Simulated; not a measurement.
# Ga2PN: how the settings move a single-point run

How sensitive is a single-point run of Ga2PN to its settings? A reference run comes first, then three runs with altered input. The cell is built on a prototype (ordering on zincblende) and needn't be the phase found in nature.

Program: an electronic-structure code. Level of theory: reference: DFT, PBE, plane waves, PAW. These are calculated values, not measurements.

4 further runs of the same task are left out: 2 for a known fault of the program, 2 that didn't finish.

## 1. The system as given

The structure is trigonal, space group R3m (No. 160). Conventional cell: a = 3.522 Å, b = 3.522 Å, c = 17.450 Å, α = 90.00°, β = 90.00°, γ = 120.00°. N (site symmetry 3m) is surrounded by 4 Ga at 1.95 to 2.11 Å. Around P (site symmetry 3m) lie 4 Ga at 2.25 to 2.34 Å. Ga (site symmetry 3m) is surrounded by 3 N at 2.11 Å and 1 P at 2.34 Å. Ga (site symmetry 3m) has 1 N at 1.95 Å and 3 P at 2.25 Å as nearest neighbours.

Structure file:

```
N P Ga
1.0
     1.76122    1.01684    5.81678
    -1.76122    1.01684    5.81678
     0.00000   -2.03368    5.81678
N P Ga
1 1 2
Direct
  0.00071 0.00071 0.00071
  0.50122 0.50122 0.50122
  0.63539 0.63539 0.63539
  0.11268 0.11268 0.11268
```

## 2. The reference run

The input, input.yaml:

```yaml
crystal:
  lattice:
    - [1.7612221345, 1.0168420734, 5.8167776007]
    - [-1.7612221345, 1.0168420734, 5.8167776007]
    - [0.0, -2.0336841469, 5.8167776007]
  atoms:
    - { symbol: "N", position: [0.0007122857, 0.0007122857, 0.0007122857] }
    - { symbol: P, position: [0.5012177282, 0.5012177282, 0.5012177282] }
    - { symbol: Ga, position: [0.6353887919, 0.6353887919, 0.6353887919] }
    - { symbol: Ga, position: [0.1126811942, 0.1126811942, 0.1126811942] }
kpoints:
  mp_grid: { grid: [6, 6, 6] }
hamiltonian:
  xc: pbe
scf:
  occupations: { method: fermi_dirac, width: 0.02 }
  n_extra_bands: 5
output:
  forces: true
  stress: true
  eigenvalues: true
```

Command:

```
dft run input.yaml --threads 4 --pin off --max-ram 3686MiB --backend cpu --events-out ev --progress --plain --runs-dir out
```

From the output:

```text
[...]
Basis set: ecut = 420 eV, 1219 PW (Γ), FFT grids on a1−a3, a2−a3, a3, exchange–correlation on 48×48×90 points (8 copies of the dense FFT grid, shifted against one another)
[...]
k-points: 32 of 216 (time reversal used)
[...]
SCF iter   1: F=—  HF=-8706.384107 eV  |F-HF|=—  |Δ(HF+E_count)|=         —  Δρ=2.69e-3  dr2=5.70e-3  ethr=1.77e-3  ⟨swp⟩=6.4  Hψ=3561  notcnv=0
preconditioner: auto → none  [insulator: Δε(μ)=0.047 eV  Ē_g=15.244 eV  σ=0.020 eV  W_gap=0.51  n_scr=16 (ndim 8)  ℏωp=28.2 eV  f_vac=0.006  D(μ)=0.55/eV (n_scr^D=2)  ε∞_Penn≈4.4]
SCF iter   2: F=—  HF=-8706.383609 eV  |F-HF|=—  |Δ(HF+E_count)|=   4.98e-4  Δρ=1.01e-3  dr2=7.92e-4  ethr=1.58e-5  ⟨swp⟩=3.2  Hψ=1740  notcnv=0  defer=27
[...]
SCF iter   5: F=—  HF=-8706.383554 eV  |F-HF|=—  |Δ(HF+E_count)|=   2.21e-6  Δρ=3.36e-5  dr2=4.81e-7  ethr=1.70e-8  ⟨swp⟩=3.0  Hψ=1420  notcnv=0  defer=27
SCF iter   6: F=-8706.383554 eV  HF=-8706.383554 eV  |F-HF|=3.44e-9  |Δ(HF+E_count)|=   3.51e-7  Δρ=1.04e-5  dr2=4.28e-8  ethr=2.78e-10  ⟨swp⟩=8.9  Hψ=3767  notcnv=0
[...]
SCF converged after 6 iterations
Free energy (F): -8706.383554 eV
[...]
E sigma→0 (E₀):  -8706.383221 eV
[...]
Fermi energy:    9.183336 eV
[...]
  P = ⅓ Tr σ = 3.8438 GPa (38.438 kbar)
[...]
```

Run time: 2.5 s. Hardware: 4 threads of an Arm CPU, shared host; peak memory 0.44 GiB.

## 3. Variant: xc_grid 1

input.yaml, as its differences from that of step 2:

```diff
@@ -21 +21,3 @@
   eigenvalues: true
+basis:
+  xc_grid: 1
```

Command:

```
dft run input.yaml --threads 4 --pin off --max-ram 3686MiB --backend cpu --events-out ev --progress --plain --runs-dir out
```

Output, shortened:

```text
Warning: RAYON_NUM_THREADS=4 ignored (pool sized by the plan → 4); use --threads N
[...]
scf.n_extra_bands = 5 over 18 filled bands (N_el = 36.0): the run solves 23 bands
[...]
Pseudopotentials: kind: paw
Pseudopotential: N, paw, valence charge 5, recommended cutoff 420 eV (normal), N.paw
Pseudopotential: P, paw, valence charge 5, recommended cutoff 420 eV (normal), P.paw
Pseudopotential: Ga, paw, valence charge 13, recommended cutoff 420 eV (normal), Ga.paw
Functional definition: PBE
[...]
Crystal: 4 atoms, lattice volume = 62.503 Å³
Basis set: ecut = 420 eV, 1219 PW (Γ), FFT grids on a1−a3, a2−a3, a3
Bands: 23, of which v1, the nominal top of the filled ones, is band 18 counted from 1 (17 counted from 0)
Symmetry: 6 space group operations
Space group: R3m (ITA 160), of the structure as read, at distance tolerance 4.0e-5 Å
k-points: 32 of 216 (time reversal used)
[...]
SCF iter   1: F=—  HF=-8706.384098 eV  |F-HF|=—  |Δ(HF+E_count)|=         —  Δρ=2.69e-3  dr2=5.70e-3  ethr=1.77e-3  ⟨swp⟩=6.4  Hψ=3561  notcnv=0
[...]
SCF iter   6: F=-8706.383548 eV  HF=-8706.383548 eV  |F-HF|=3.41e-9  |Δ(HF+E_count)|=   3.51e-7  Δρ=1.04e-5  dr2=4.28e-8  ethr=2.78e-10  ⟨swp⟩=8.8  Hψ=3768  notcnv=0
[...]
SCF converged after 6 iterations
Free energy (F): -8706.383548 eV
[...]
E sigma→0 (E₀):  -8706.383215 eV
Entropy (-TS):   -0.000666 eV (-0.167 meV/atom)
Fermi energy:    9.183334 eV
[...]
--- Forces (eV/Å), atoms counted from 1 ---
  atom   1  N      0.00000000     0.00000000    -0.11558999
  atom   2  P      0.00000000    -0.00000000     0.12990962
  atom   3  Ga    -0.00000000    -0.00000000     0.04776789
  atom   4  Ga     0.00000000     0.00000000    -0.06196038
[...]
--- Stress (GPa, compression-positive) ---
        3.677646       0.000000       0.000000
        0.000000       3.677646      -0.000000
        0.000000      -0.000000       4.176076
  P = ⅓ Tr σ = 3.8438 GPa (38.438 kbar)
--- Band table (eV; the first three rows and the last of 32) ---
  k-point 0: bands = ["-7.1848", "-6.2738", "-6.2738", "-6.2340", "-6.1851", "-6.1851", "-5.7708", "-5.7708", "-5.6145", "-5.6145", "-5.5789", "-3.0554", "1.2931", "6.4127", "6.4127", "7.6600", "8.1078", "9.2150", "9.2150", "13.0454", "14.1065", "14.1065", "14.4670"]
[...]
```

Wall time 2.6 s (4 threads of an Arm CPU, shared host); peak memory 0.44 GiB.

Changing the numerical grids hardly moves the energy: 0.0 meV/atom.

## 4. A run with other settings

input.yaml, as its differences from that of step 2:

```diff
@@ -17,2 +17,4 @@
   n_extra_bands: 5
+  mixing: { beta: 1.0 }
+  max_iter: 50
 output:
```

Command:

```
dft run input.yaml --threads 4 --pin off --max-ram 3686MiB --backend cpu --events-out ev --progress --plain --runs-dir out
```

Output, shortened:

```text
Warning: RAYON_NUM_THREADS=4 ignored (pool sized by the plan → 4); use --threads N
[...]
scf.n_extra_bands = 5 over 18 filled bands (N_el = 36.0): the run solves 23 bands
[...]
Pseudopotentials: kind: paw
Pseudopotential: N, paw, valence charge 5, recommended cutoff 420 eV (normal), N.paw
Pseudopotential: P, paw, valence charge 5, recommended cutoff 420 eV (normal), P.paw
Pseudopotential: Ga, paw, valence charge 13, recommended cutoff 420 eV (normal), Ga.paw
Functional definition: PBE
[...]
Crystal: 4 atoms, lattice volume = 62.503 Å³
Basis set: ecut = 420 eV, 1219 PW (Γ), FFT grids on a1−a3, a2−a3, a3, exchange–correlation on 48×48×90 points (8 copies of the dense FFT grid, shifted against one another)
Bands: 23, of which v1, the nominal top of the filled ones, is band 18 counted from 1 (17 counted from 0)
Symmetry: 6 space group operations
[...]
SCF iter   1: F=—  HF=-8706.384107 eV  |F-HF|=—  |Δ(HF+E_count)|=         —  Δρ=2.69e-3  dr2=5.70e-3  ethr=1.77e-3  ⟨swp⟩=6.4  Hψ=3561  notcnv=0
[...]
SCF iter   7: F=-8706.383554 eV  HF=-8706.383554 eV  |F-HF|=5.06e-10  |Δ(HF+E_count)|=   2.71e-7  Δρ=7.38e-6  dr2=5.43e-8  ethr=2.78e-10  ⟨swp⟩=7.2  Hψ=3875  notcnv=0
[...]
SCF converged after 7 iterations
Free energy (F): -8706.383554 eV
[...]
E sigma→0 (E₀):  -8706.383221 eV
Entropy (-TS):   -0.000666 eV (-0.167 meV/atom)
Fermi energy:    9.183287 eV
[...]
--- Forces (eV/Å), atoms counted from 1 ---
  atom   1  N      0.00000000     0.00000000    -0.11560341
  atom   2  P      0.00000000    -0.00000000     0.12999017
  atom   3  Ga    -0.00000000    -0.00000000     0.04775688
  atom   4  Ga     0.00000000     0.00000000    -0.06203680
[...]
--- Stress (GPa, compression-positive) ---
        3.677305       0.000000       0.000000
        0.000000       3.677305      -0.000000
        0.000000      -0.000000       4.175849
  P = ⅓ Tr σ = 3.8435 GPa (38.435 kbar)
--- Band table (eV; the first three rows and the last of 32) ---
[... band rows left out ...]
[...]
```

Wall time 2.8 s (4 threads of an Arm CPU, shared host); peak memory 0.44 GiB.

## 5. Checking the result

This run ends as converged. That alone doesn't make the input a sound one.

The suspect setting: scf.mixing.beta is 1.0. The risk: mixing too aggressive. Here it converged all the same; such a setting changes the road, not the converged state.

The way back: delete scf.mixing.beta (the default then holds).

With the changed mixing the energy agrees within 0.5 meV/atom. Cost: 7 SCF cycles against 6.

## 6. Variant: n_extra_bands 24

input.yaml, as its differences from that of step 2:

```diff
@@ -16,3 +16,3 @@
   occupations: { method: fermi_dirac, width: 0.02 }
-  n_extra_bands: 5
+  n_extra_bands: 24
 output:
```

Command:

```
dft run input.yaml --threads 4 --pin off --max-ram 3686MiB --backend cpu --events-out ev --progress --plain --runs-dir out
```

Output, shortened:

```text
Warning: RAYON_NUM_THREADS=4 ignored (pool sized by the plan → 4); use --threads N
[...]
scf.n_extra_bands = 24 over 18 filled bands (N_el = 36.0): the run solves 42 bands
[...]
Pseudopotentials: kind: paw
Pseudopotential: N, paw, valence charge 5, recommended cutoff 420 eV (normal), N.paw
Pseudopotential: P, paw, valence charge 5, recommended cutoff 420 eV (normal), P.paw
Pseudopotential: Ga, paw, valence charge 13, recommended cutoff 420 eV (normal), Ga.paw
Functional definition: PBE
[...]
Crystal: 4 atoms, lattice volume = 62.503 Å³
Basis set: ecut = 420 eV, 1219 PW (Γ), FFT grids on a1−a3, a2−a3, a3, exchange–correlation on 48×48×90 points (8 copies of the dense FFT grid, shifted against one another)
Bands: 42, of which v1, the nominal top of the filled ones, is band 18 counted from 1 (17 counted from 0)
Symmetry: 6 space group operations
[...]
SCF iter   1: F=—  HF=-8706.384207 eV  |F-HF|=—  |Δ(HF+E_count)|=         —  Δρ=2.77e-3  dr2=5.86e-3  ethr=1.77e-3  ⟨swp⟩=6.8  Hψ=7261  notcnv=0  defer=215
[...]
SCF iter   6: F=-8706.383554 eV  HF=-8706.383554 eV  |F-HF|=8.46e-8  |Δ(HF+E_count)|=   7.29e-8  Δρ=1.29e-5  dr2=8.11e-8  ethr=2.78e-10  ⟨swp⟩=11.7  Hψ=8426  notcnv=0
[...]
SCF converged after 6 iterations
Free energy (F): -8706.383554 eV
[...]
E sigma→0 (E₀):  -8706.383221 eV
Entropy (-TS):   -0.000666 eV (-0.167 meV/atom)
Fermi energy:    9.183278 eV
[...]
--- Forces (eV/Å), atoms counted from 1 ---
  atom   1  N      0.00000000     0.00000000    -0.11559351
  atom   2  P      0.00000000    -0.00000000     0.13006618
  atom   3  Ga    -0.00000000    -0.00000000     0.04779032
  atom   4  Ga     0.00000000     0.00000000    -0.06206582
[...]
--- Stress (GPa, compression-positive) ---
        3.677755       0.000000       0.000000
        0.000000       3.677755      -0.000000
        0.000000      -0.000000       4.175801
  P = ⅓ Tr σ = 3.8438 GPa (38.438 kbar)
--- Band table (eV; the first three rows and the last of 32) ---
[...]
```

Run time: 3.8 s. Hardware: 4 threads of an Arm CPU, shared host; peak memory 0.48 GiB.

Energy and cycle count are those of the reference, so the change (band count) left the result and the number of cycles as they were. Cost: 3.8 s against 2.5 s.

## 7. Side by side

| run | ending | energy change | pressure (GPa) | gap (eV) | force (eV/Å) | cycles | time |
| --- | --- | --- | --- | --- | --- | --- | --- |
| reference | converged | 0 | 3.8 | 0.00 | 0.13 | 6 | 2.5 s |
| 1: xc_grid 1 | converged | 0.0 meV/atom | 3.8 | 0.00 | 0.13 | 6 | 2.6 s |
| 2: mixing.beta 1.0 | converged | 0.0 meV/atom | 3.8 | 0.00 | 0.13 | 7 | 2.8 s |
| 3: n_extra_bands 24 | converged | 0.0 meV/atom | 3.8 | 0.00 | 0.13 | 6 | 3.8 s |

Residual by cycle in the longest SCF loop of each run; runs are numbered as in the table. The quantity is the density residual dr2, in eV.

| cycle | reference | run 1 | run 2 | run 3 |
| --- | --- | --- | --- | --- |
| 1 | 0.0057 | 0.0057 | 0.0057 | 0.00586 |
| 2 | 7.9e-4 | 7.9e-4 | 0.037 | 0.00134 |
| 3 | 2.3e-4 | 2.3e-4 | 2.1e-4 | 2.1e-4 |
| 4 | 6.1e-6 | 6.1e-6 | 1.1e-5 | 1.4e-5 |
| 5 | 4.8e-7 | 4.8e-7 | 4.6e-6 | 7.6e-7 |
| 6 | 4.3e-8 | 4.3e-8 | 6.9e-7 | 8.1e-8 |
| 7 | - | - | 5.4e-8 | - |

**Reading.** Of the converged runs whose energies compare with the reference's, none moves it noticeably. Semilocal functionals close small gaps, so the missing gap need not be the real solid's.
